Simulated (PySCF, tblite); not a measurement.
**C3H6BNO2: geometry, infrared bands and NMR shifts**

Aim: predict the infrared bands and NMR shifts of C3H6BNO2 (`OB(O)[C@H]1C=NC1`).

Programs: tblite 0.8.0 and PySCF 2.14.0, with density-fitted response routines of our own. Each step states its level of theory. These are calculated values for one molecule in the gas phase, unless marked as measured. Atoms count from 0, in the outputs and in this text.

**1. Starting geometry**

13 atoms, charge 0, multiplicity 1; geometry from: force field or distance geometry start.

Bonds of the start (Å): O0–B1 1.45, B1–O2 1.48, B1–C3 1.59, C3–C4 1.45, C4–N5 1.26, N5–C6 1.42, C6–C3 1.48, O0–H7 0.99, O2–H8 0.97, C3–H9 1.12, C4–H10 1.11, C6–H11 1.11, C6–H12 1.10.

**2. Relaxing the molecule with GFN2-xTB**

The job: settings as JSON, then the geometry in Å.

```
{"job": {"kind": "relax", "xc": "GFN2-xTB", "basis": "xTB"}, "charge": 0, "multiplicity": 1}
O      1.492000    -1.356300    -0.754800
B      1.017200    -0.002900    -0.516300
O      2.048200     1.057000    -0.607900
C     -0.247900     0.244200     0.407700
C     -1.269100     1.028800    -0.262800
N     -2.141300     0.116900    -0.350100
C     -1.282700    -0.803300     0.305600
H      2.242800    -1.619200    -0.166400
H      2.118100     1.458300     0.271500
H      0.040400     0.572400     1.433800
H     -1.293600     2.076900    -0.616000
H     -1.748200    -1.185200     1.242100
H     -0.980300    -1.587100    -0.403900
```

Run with:

```console
OMP_NUM_THREADS=1 python probes_run.py task.json out
```

One launch serves the whole session: the jobs run in the order shown.

What it wrote:

```text
step      E/eV     max force
  0    -591.38830    3.994
  1    -591.87576    2.409
  2    -592.06102    1.414
  3    -592.15239    1.248
  4    -592.27593    0.852
  5    -592.39756    1.071
  6    -592.49944    1.355
  7    -592.63586    1.491
  8    -592.78163    1.045
  9    -592.88209    0.778
 10    -592.88556    1.595
 11    -592.93006    0.667
 12    -592.94547    0.338
 13    -592.95871    0.226
 14    -592.97667    0.242
 15    -592.98131    0.223
 16    -592.98623    0.155
 17    -592.99084    0.135
 18    -592.99565    0.165
 19    -593.00029    0.188
 20    -593.00488    0.176
 21    -593.00837    0.128
 22    -593.01066    0.120
 23    -593.01236    0.124
 24    -593.01448    0.140
 25    -593.01714    0.123
 26    -593.02011    0.159
 27    -593.02265    0.137
 28    -593.02506    0.142
 29    -593.02744    0.123
 30    -593.02992    0.111
 31    -593.03159    0.082
 32    -593.03258    0.076
 33    -593.03333    0.070
 34    -593.03432    0.090
 35    -593.03543    0.093
 36    -593.03627    0.068
 37    -593.03672    0.049
 38    -593.03698    0.042
 39    -593.03724    0.040
 40    -593.03752    0.046
 41    -593.03783    0.058
 42    -593.03813    0.054
 43    -593.03836    0.032
 44    -593.03847    0.019
 45    -593.03850    0.011
 46    -593.03852    0.012
 47    -593.03853    0.010
 48    -593.03855    0.009
```

Along the way: (not every step is listed)

| step | energy from step 0 (eV) | largest force (eV/Å) |
| --- | --- | --- |
| 0 | 0.0000 | 3.9944 |
| 1 | -0.4875 | 2.4091 |
| 2 | -0.6727 | 1.4143 |
| 3 | -0.7641 | 1.2477 |
| 4 | -0.8876 | 0.8522 |
| 5 | -1.0093 | 1.0712 |
| 6 | -1.1111 | 1.3552 |
| 7 | -1.2476 | 1.4912 |
| 8 | -1.3933 | 1.0445 |
| 11 | -1.5418 | 0.6669 |
| 14 | -1.5884 | 0.2421 |
| 17 | -1.6025 | 0.1354 |
| 20 | -1.6166 | 0.1756 |
| 23 | -1.6241 | 0.1243 |
| 26 | -1.6318 | 0.1595 |
| 29 | -1.6391 | 0.1228 |
| 32 | -1.6443 | 0.0762 |
| 35 | -1.6471 | 0.0933 |
| 38 | -1.6487 | 0.0420 |
| 41 | -1.6495 | 0.0581 |
| 43 | -1.6501 | 0.0323 |
| 44 | -1.6502 | 0.0191 |
| 45 | -1.6502 | 0.0110 |
| 46 | -1.6502 | 0.0121 |
| 47 | -1.6502 | 0.0105 |
| 48 | -1.6503 | 0.0091 |

Close pairs (by a distance rule), those that changed most:

| bond | before (Å) | after (Å) | change (Å) |
| --- | --- | --- | --- |
| B1–O2 | 1.481 | 1.360 | -0.121 |
| O0–B1 | 1.454 | 1.344 | -0.110 |
| C3–C6 | 1.476 | 1.553 | +0.077 |
| N5–C6 | 1.419 | 1.473 | +0.054 |
| C3–C4 | 1.452 | 1.497 | +0.045 |
| O0–H7 | 0.989 | 0.958 | -0.031 |
| C4–H10 | 1.106 | 1.079 | -0.028 |
| C6–H11 | 1.113 | 1.088 | -0.025 |

The next job starts from the end point, and lists it.

**3. Vibrational analysis with GFN2-xTB**

The job: settings as JSON, then the geometry in Å.

```
{"job": {"kind": "ir", "xc": "GFN2-xTB", "basis": "xTB"}, "charge": 0, "multiplicity": 1}
O      1.493391    -1.366396    -0.495007
B      1.205501    -0.106601    -0.127448
O      2.138286     0.861528    -0.333587
C     -0.227240     0.202961     0.520440
C     -1.165079     1.033077    -0.298978
N     -2.092754     0.171962    -0.476284
C     -1.367832    -0.832573     0.321177
H      2.359877    -1.480230    -0.888393
H      1.911615     1.753217    -0.076985
H     -0.127028     0.554802     1.550528
H     -1.124538     2.042747    -0.676210
H     -1.910624    -1.120415     1.219054
H     -1.097965    -1.713594    -0.256035
```

What it wrote:

```text
mode    cm-1     km/mol
  1      29.6      1.09
  2     134.8      3.07
  3     158.8      1.12
  4     351.0     19.27
  5     368.4      2.34
  6     427.5      8.47
  7     541.0     66.29
  8     548.0     27.70
  9     636.0    275.44
 10     682.5     33.06
 11     844.3      7.45
 12     918.7     33.88
 13     938.1    115.56
 14     946.8     67.58
 15     955.2     95.41
 16     979.2     17.58
 17    1016.7      2.79
 18    1050.7      3.69
 19    1090.1     17.60
 20    1112.0     13.72
 21    1165.0     97.87
 22    1186.3     11.02
 23    1228.9    137.92
 24    1254.8    315.84
 25    1305.1    360.47
 26    1437.8      1.91
 27    1654.6     73.15
 28    2937.8     33.88
 29    3005.3     36.02
 30    3022.7     20.87
 31    3076.2     70.83
 32    3606.0     18.44
 33    3658.5     16.86
```

Which atoms move in the most intense modes:

| cm⁻¹ | km/mol | atoms |
| --- | --- | --- |
| 636 | 275.4 | H7 70 %, B1 13 %, O0 12 % |
| 938 | 115.6 | H8 37 %, H7 21 % |
| 955 | 95.4 | H7 39 %, O0 16 % |
| 1165 | 97.9 | H9 41 %, B1 16 %, C3 16 % |
| 1229 | 137.9 | B1 20 %, C4 19 %, H10 13 % |
| 1255 | 315.8 | C3 32 %, B1 29 % |
| 1305 | 360.5 | B1 69 %, O0 19 % |
| 1655 | 73.2 | C4 50 %, N5 45 % |

**4. Shielding tensors: PBE0/pcSseg-1**

Settings changed since step 3:

```diff
@@ -1,2 +1,2 @@
-{"job": {"kind": "ir", "xc": "GFN2-xTB", "basis": "xTB"}, "charge": 0, "multiplicity": 1}
+{"job": {"kind": "nmr", "xc": "PBE0", "basis": "pcSseg-1"}, "charge": 0, "multiplicity": 1}
 O      1.493391    -1.366396    -0.495007
```

Method: GIAO PBE0/pcSseg-1 NMR shielding, non-relativistic, gas phase.

What it wrote:

```text
coarse grid: 11304 points
cycle   1  E = -347.4020763237  dE =  1.168e+00  |g| = 8.798e-01  |ddm| = 3.210e+00
cycle   2  E = -347.2585685434  dE =  1.435e-01  |g| = 1.257e+00  |ddm| = 1.370e+00
cycle   3  E = -347.5417560306  dE = -2.832e-01  |g| = 1.474e-01  |ddm| = 8.349e-01
cycle   4  E = -347.5455121867  dE = -3.756e-03  |g| = 7.276e-02  |ddm| = 1.360e-01
cycle   5  E = -347.5466044720  dE = -1.092e-03  |g| = 1.469e-02  |ddm| = 5.190e-02
cycle   6  E = -347.5466491596  dE = -4.469e-05  |g| = 4.264e-03  |ddm| = 1.482e-02
cycle   7  E = -347.5466529867  dE = -3.827e-06  |g| = 7.272e-04  |ddm| = 3.423e-03
final grid: 110472 points
cycle   8  E = -347.6048582858  dE = -4.043e-05  |g| = 9.039e-03  |ddm| = 2.542e-02
cycle   9  E = -347.6048461999  dE =  1.209e-05  |g| = 1.216e-02  |ddm| = 1.541e-02
cycle  10  E = -347.6048756085  dE = -2.941e-05  |g| = 7.868e-04  |ddm| = 8.258e-03
cycle  11  E = -347.6048757250  dE = -1.165e-07  |g| = 2.732e-04  |ddm| = 7.268e-04
cycle  12  E = -347.6048757370  dE = -1.198e-08  |g| = 1.237e-04  |ddm| = 2.187e-04
cycle  13  E = -347.6048757399  dE = -2.925e-09  |g| = 4.303e-05  |ddm| = 1.030e-04
cycle  14  E = -347.6048757403  dE = -3.893e-10  |g| = 5.232e-06  |ddm| = 3.128e-05
converged SCF energy = -347.6048757403

GIAO shielding tensors (ppm)
atom      isotropic    diamagn.    paramagn.     s11        s22        s33       span
  0 O      216.566     386.391    -169.825    117.805    255.581    276.311    158.506
  1 B       73.391     192.755    -119.364     62.219     64.924     93.031     30.812
  2 O      209.107     387.269    -178.162     95.173    260.526    271.621    176.447
  3 C      142.554     254.431    -111.877    130.735    144.316    152.610     21.875
  4 C       -1.738     255.814    -257.552   -126.576      5.031    116.332    242.908
  5 N     -184.832     328.497    -513.329   -600.133   -148.979    194.616    794.749
  6 C      124.288     250.464    -126.176     97.647    123.264    151.952     54.305
  7 H       27.479      29.465      -1.986     21.863     23.186     37.388     15.525
  8 H       27.599      32.586      -4.987     21.972     24.546     36.281     14.309
  9 H       28.572      31.973      -3.401     25.520     29.026     31.171      5.651
 10 H       23.403      31.770      -8.367     21.423     23.459     25.328      3.905
 11 H       27.545      30.169      -2.623     25.655     26.732     30.250      4.596
 12 H       27.182      30.762      -3.580     24.179     28.253     29.115      4.936
```

Wall time 38 s (1 thread of Arm Neoverse N1, shared host); peak memory 0.71 GiB.

Shifts follow as δ = σ(reference) − σ, with reference shieldings (ppm) from runs at the same level and on the same kind of geometry: ¹H TMS 31.72, ¹³C TMS 186.9, ¹⁵N NH3 267.7, ¹⁷O H2O 336.1, ¹¹B BF3·OEt2 100.1. The references are single molecules in the gas phase, so shifts against H2O, NH3, PH3, H3PO4 or CFCl3 are not on the usual liquid scales and can be off by tens of ppm. Atoms listed in one row are averaged.

| atoms | environment | σ (ppm) | δ (ppm) | δ scaled to CDCl3 |
| --- | --- | --- | --- | --- |
| C4 | C=N carbon | -1.7 | 188.7 | 182.2 |
| C6 | sp3 CH2 bonded to N | 124.3 | 62.6 | 59.2 |
| C3 | sp3 CH bonded to B | 142.6 | 44.4 | 41.4 |
| H10 | hydrogen on a C=N carbon | 23.40 | 8.31 | 7.94 |
| H12 | hydrogen on an sp3 CH2 bonded to N | 27.18 | 4.53 | 4.38 |
| H7, H8 | hydrogen on an oxygen bonded to B | 27.54 | 4.18 | – |
| H11 | hydrogen on an sp3 CH2 bonded to N | 27.55 | 4.17 | 4.04 |
| H9 | hydrogen on an sp3 CH bonded to B | 28.57 | 3.14 | 3.07 |
| O0, O2 | oxygen bonded to B, H | 212.8 | 123.2 | – |
| B1 | boron bonded to C, 2 O | 73.4 | 26.7 | – |
| N5 | imine nitrogen | -184.8 | 452.6 | – |

The scaled column applies a straight-line fit of computed shieldings to shifts measured in CDCl3 (root-mean-square error 0.16 ppm for H, 1.9 ppm for C).

The run also stored atomic charges by several schemes (e):

| atoms | Mulliken | IAO | Hirshfeld | ESP fit |
| --- | --- | --- | --- | --- |
| O0, O2 | -0.41 | -0.55 | -0.26 | -0.73 |
| B1 | 0.62 | 0.51 | 0.25 | 0.79 |
| C3 | -0.56 | -0.33 | -0.11 | -0.69 |
| C4 | 0.09 | 0.01 | 0.03 | 0.50 |
| N5 | -0.36 | -0.30 | -0.19 | -0.66 |
| C6 | 0.02 | -0.14 | -0.03 | 0.43 |

Mayer bond orders: O0–B1 1.26, B1–O2 1.22, B1–C3 0.86, C3–C4 1.01, C4–N5 1.87, N5–C6 0.99, C6–C3 1.03.

Ring of atoms C3, C4, N5, C6: NICS(0) 8.6, NICS(1) -1.5, NICS(1)zz 3.1 ppm (means of both faces).

The fields below are evaluated on a grid from the run's orbitals.

Frontier orbitals at PBE0/pcSseg-1, with the share of their density that lies nearest to each atom:

| orbital | energy (eV) | lies on |
| --- | --- | --- |
| HOMO | -7.11 | N5 61 %; C3, C6 about 10 % each; C4 7 % |
| LUMO | -0.03 | N5 35 %; C4 32 %; H10 10 % |

ELF in a plane through or near 5 of the atoms.

Ten even steps from '0' (0.00) to '9' (0.99):
```
0000000000000000000000000000
0000000000000000000000000000
0000000000000000000000000000
0000000000000000000000000000
0000000241000001210000000000
0000003899600002332110000000
0000014999700013444431000000
0001357887301358766543100000
0002589437435558843332100000
0002588887249512521111000000
0000122231318868954541000000
0000000136533558722885100000
0000002368851004545997400000
0000034568874004765454200000
0000012247875003653100000000
0000000002431000110000000000
0000000000000000000000000000
0000000000000000000000000000
0000000000000000000000000000
0000000000000000000000000000
```
The map spans 10.0 Å across and 9.4 Å up, centred on the molecule. Atoms in the plane (x, y in Å): B1 (-1.2, -0.2), O2 (-2.2, 0.7), C3 (0.3, 0.2), C6 (1.4, -0.8), H8 (-2.0, 1.6).

On the surface of density 0.002 e/bohr³ the electrostatic potential runs from -2.10 V near N5 to 2.58 V near H8.

**5. Outcome**

| quantity | value |
| --- | --- |
| strongest single infrared mode (GFN2-xTB) | 1305 cm⁻¹, 360 km/mol |
| zero-point energy (GFN2-xTB) | 60.4 kcal/mol |
| ¹³C shifts against TMS (PBE0/pcSseg-1) | 188.7, 62.6, 44.4 ppm |
| ¹H shifts against TMS (PBE0/pcSseg-1, means over atoms taken as alike) | 8.31, 4.53, 4.18, 4.17, 3.14 ppm |
| ¹⁷O shifts against H2O (PBE0/pcSseg-1, means over atoms taken as alike) | 123.2 ppm |
| ¹¹B shifts against BF3·OEt2 (PBE0/pcSseg-1) | 26.7 ppm |
| ¹⁵N shifts against NH3 (PBE0/pcSseg-1) | 452.6 ppm |
| surface potential, least and greatest | -2.10 V and 2.58 V |

**Reading.** The optimisation took 48 steps and gained 1.650 eV; among the close pairs (by a distance rule), B1–O2 changed most, from 1.481 to 1.360 Å. All 33 modes are real, so the xTB geometry is a minimum. The strongest single mode, at 1305 cm⁻¹, moves mainly B1. Unscaled tight-binding wavenumbers are off by several per cent, some by more. Its intensities can rank the bands wrongly. At PBE0/pcSseg-1: The widest tensor belongs to N5: span 795 ppm, with a paramagnetic part of -513 ppm.
